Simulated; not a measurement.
# KZn4Ag: a trial structure relaxed, part 2 of 2

Aim: relax KZn4Ag from this start, HoCdCu4 type (F-43m, No. 216), and see where it ends.

DFT PBE, scalar-relativistic, plane waves, PAW. The steps go on from the part before.

## 4. Relaxing cell and atoms

The input, input.yaml:

```yaml
crystal:
  lattice:
    - [0.0, 3.8483406964, 3.8483406964]
    - [3.8483406964, 0.0, 3.8483406964]
    - [3.8483406964, 3.8483406964, 0.0]
  atoms:
    - { symbol: K, position: [0.75, 0.75, 0.75] }
    - { symbol: Zn, position: [0.8806721413, 0.3731092862, 0.3731092862] }
    - { symbol: Zn, position: [0.3731092862, 0.3731092862, 0.3731092862] }
    - { symbol: Zn, position: [0.3731092862, 0.8806721413, 0.3731092862] }
    - { symbol: Zn, position: [0.3731092862, 0.3731092862, 0.8806721413] }
    - { symbol: Ag, position: [0.0, 0.0, 0.0] }
basis:
  ecutwfc: 420
kpoints:
  mp_grid: { grid: [8, 8, 8] }
hamiltonian:
  xc: pbe
scf:
  occupations: { method: gaussian, width: 0.1 }
output:
  forces: true
  stress: true
  eigenvalues: true
relax:
  adjacent_minimum: "off"
  f_tol: 0.01
  max_steps: 80
  cell: { stress_tol: 0.05 }
```

Launch:

```sh
$ dft run input.yaml --threads 1 --pin off --max-ram 2560MiB --backend cpu --events-out ev --progress --plain --runs-dir out
```

The program printed (excerpt; [...] marks lines left out):

```text
Warning: RAYON_NUM_THREADS=1 ignored (pool sized by the plan → 1); use --threads N
[...]
Pseudopotentials: kind: paw
Pseudopotential: K, paw, valence charge 9, recommended cutoff 420 eV (normal), K.paw
Pseudopotential: Zn, paw, valence charge 12, recommended cutoff 420 eV (normal), Zn.paw
Pseudopotential: Ag, paw, valence charge 19, recommended cutoff 420 eV (normal), Ag.paw
Functional definition: PBE
[...]
Crystal: 6 atoms, lattice volume = 113.986 Å³
Basis set: ecut = 420 eV, 2229 PW (Γ), exchange–correlation on 80×80×80 points (8 copies of the dense FFT grid, shifted against one another)
Bands: 46, of which v1, the nominal top of the filled ones, is band 38 counted from 1 (37 counted from 0)
Symmetry: 24 space group operations
Space group: F-43m (ITA 216), of the structure as read, at distance tolerance 4.8e-5 Å
k-points: 29 of 512 (time reversal used)
[...]
--- Band table (eV; the first three rows and the last of 29) ---
[...]
--- Relaxed structure (3 steps of the walk, 3 accepted, 1 SCFs on fresh bases) ---
  F+E_penalty+E_count = -22403.96768951 eV   max|allowed force component| = 9.649e-5 eV/Å   (the final SCF, on the basis selected at the relaxed cell)
  cell:  # Å, volume = 113.9061 Å³
    - [-6.942444394820241e-34, 3.8474438524922507, 3.8474438524922507]
    - [3.8474438524922507, 1.5254270023481173e-33, 3.8474438524922507]
    - [3.8474438524922507, 3.8474438524922507, 2.2706251621590972e-33]
  atoms:
    - { symbol: K, position: [0.7499999999999999, 0.7499999999999999, 0.7499999999999999] }
    - { symbol: Zn, position: [0.8817531165712911, 0.37274896114290285, 0.3727489611429028] }
    - { symbol: Zn, position: [0.37274896114290285, 0.37274896114290285, 0.37274896114290285] }
    - { symbol: Zn, position: [0.37274896114290285, 0.8817531165712911, 0.3727489611429028] }
    - { symbol: Zn, position: [0.37274896114290285, 0.37274896114290285, 0.8817531165712911] }
    - { symbol: Ag, position: [1.1583605333809595e-17, 1.1564823175332827e-17, 1.1574214254571211e-17] }
```

Wall time 75 s (1 thread of Arm Neoverse V1, shared host); peak memory 0.43 GiB.

Relaxation path:

```
step  E - E(step 1) (eV/cell)  largest force component (eV/Å)  pressure (GPa)  volume (Å³)
   1                   0.0000                          0.0271           -0.04       113.99
   2                  -0.0004                          0.0112           -0.03       113.96
   3                  -0.0005                          0.0001            0.00       113.91
   4                  -0.0005                          0.0001            0.00       113.91
```

Step 1 is the start. Step 4 repeats the geometry before it on a plane-wave basis chosen anew for that cell, so its energy need not be comparable with the rows above.

Lengths and angles in the start's conventional setting:

|  | before | after | change |
| --- | --- | --- | --- |
| a (Å) | 7.697 | 7.695 | 0.0 % |
| b (Å) | 7.697 | 7.695 | 0.0 % |
| c (Å) | 7.697 | 7.695 | 0.0 % |
| volume (Å³/atom) | 19.00 | 18.98 | -0.1 % |
| shortest distance (Å) | 2.680 | 2.672 | -0.3 % |
| space group (0.01 Å) | F-43m | F-43m | same |

Forces and stress were held to the start's 24 operations: a distortion of lower symmetry was not tested.

## 5. Variant: ecutrho_ratio 8, mp_grid.shift [0.5, 0.5, 0.5]

The input, input.yaml:

```yaml
crystal:
  lattice:
    - [0.0, 3.8474438525, 3.8474438525]
    - [3.8474438525, 0.0, 3.8474438525]
    - [3.8474438525, 3.8474438525, 0.0]
  atoms:
    - { symbol: K, position: [0.75, 0.75, 0.75] }
    - { symbol: Zn, position: [0.8817531166, 0.3727489611, 0.3727489611] }
    - { symbol: Zn, position: [0.3727489611, 0.3727489611, 0.3727489611] }
    - { symbol: Zn, position: [0.3727489611, 0.8817531166, 0.3727489611] }
    - { symbol: Zn, position: [0.3727489611, 0.3727489611, 0.8817531166] }
    - { symbol: Ag, position: [0.0, 0.0, 0.0] }
basis:
  ecutwfc: 420
  ecutrho_ratio: 8
kpoints:
  mp_grid: { grid: [8, 8, 8], shift: [0.5, 0.5, 0.5] }
hamiltonian:
  xc: pbe
scf:
  occupations: { method: gaussian, width: 0.1 }
output:
  forces: true
  eigenvalues: true
  stress: true
```

Launch:

```sh
$ dft run input.yaml --threads 1 --pin off --max-ram 2560MiB --backend cpu --events-out ev --progress --plain --runs-dir out
```

The program printed (excerpt; [...] marks lines left out):

```text
Warning: crystal.symmetry: narrowed to the stabiliser of the k-point mesh — unitary ops 24 → 6; excluded 18 operations that carry a point of the 8×8×8 mesh (shift [0.5, 0.5, 0.5]) off the mesh (the run samples exactly the mesh kpoints.mp_grid names, as under crystal.symmetry.detect: [...]
Warning: RAYON_NUM_THREADS=1 ignored (pool sized by the plan → 1); use --threads N
[...]
[... 5 set-up lines as earlier in the session ...]
[...]
Crystal: 6 atoms, lattice volume = 113.906 Å³
Basis set: ecut = 420 eV, 2229 PW (Γ), exchange–correlation on 108×108×108 points (8 copies of the dense FFT grid, shifted against one another)
Bands: 46, of which v1, the nominal top of the filled ones, is band 38 counted from 1 (37 counted from 0)
Symmetry: 6 space group operations
k-points: 60 of 512 (time reversal used)
[...]
SCF iter   1: F=—  HF=-22403.962588 eV  |F-HF|=—  |Δ(HF+E_count)|=         —  Δρ=2.10e-3  dr2=1.02e-2  ethr=1.77e-3  ⟨swp⟩=8.2  Hψ=11167  notcnv=0  defer=4
[...]
SCF iter   9: F=-22403.961088 eV  HF=-22403.961088 eV  |F-HF|=2.90e-8  |Δ(HF+E_count)|=   1.16e-8  Δρ=4.73e-6  dr2=1.75e-8  ethr=1.32e-10  ⟨swp⟩=8.4  Hψ=11997  notcnv=0
[...]
SCF converged after 9 iterations
Free energy (F): -22403.961088 eV
[...]
E sigma→0 (E₀):  -22403.958097 eV
Entropy (-TS):   -0.005980 eV (-0.997 meV/atom)
Fermi energy:    9.910399 eV
[...]
--- Forces (eV/Å), atoms counted from 1 ---
  atom   1  K      0.00130468     0.00130468     0.00130468
  atom   2  Zn    -0.00326497     0.00433527     0.00433527
  atom   3  Zn    -0.00535852    -0.00535852    -0.00535852
  atom   4  Zn     0.00433527    -0.00326497     0.00433527
  atom   5  Zn     0.00433527     0.00433527    -0.00326497
  atom   6  Ag    -0.00135493    -0.00135493    -0.00135493
[...]
--- Stress (GPa, compression-positive) ---
       -0.041160      -0.058312      -0.058312
       -0.058312      -0.041160      -0.058312
       -0.058312      -0.058312      -0.041160
  P = ⅓ Tr σ = -0.0412 GPa (-0.412 kbar)
--- Band table (eV; the first three rows and the last of 60) ---
[...]
```

Run time: 42 s. Hardware: 1 thread of Arm Neoverse V1, shared host; peak memory 0.58 GiB.

```tsv
run	ending	energy change	pressure (GPa)	gap (eV)	force (eV/Å)	cycles	time
step 4	converged	0	0.0	0.00	0.00	-	75 s
variant	converged	+1.1 meV/atom	0.0	0.00	0.01	9	42 s
```

Changing the numerical grids and k-point mesh moves the energy by +1.1 meV/atom. The mesh and an integration grid changed together, so this run can't say which moved the energy.

## 6. Results

This closing draws on all 2 parts. Changes of volume or cell count from the first structure of part 1.

Formation energies count from the elements, computed with the same settings in runs not shown here.

```
                          quantity                                                                      value
               cell (conventional)  a = 7.695 Å, b = 7.695 Å, c = 7.695 Å, α = 90.00°, β = 90.00°, γ = 90.00°
                       space group                                                            F-43m (No. 216)
                            volume                                                              18.98 Å³/atom
                   gap on the mesh                                                               none (metal)
formation energy from the elements                                                             +0.082 eV/atom
```

The space group stayed F-43m, and from the first guess the volume went from 17.50 to 18.98 Å³/atom. The formation energy of +0.08 eV/atom is positive, so the elements lie lower than this structure; another structure of the compound can lie lower.
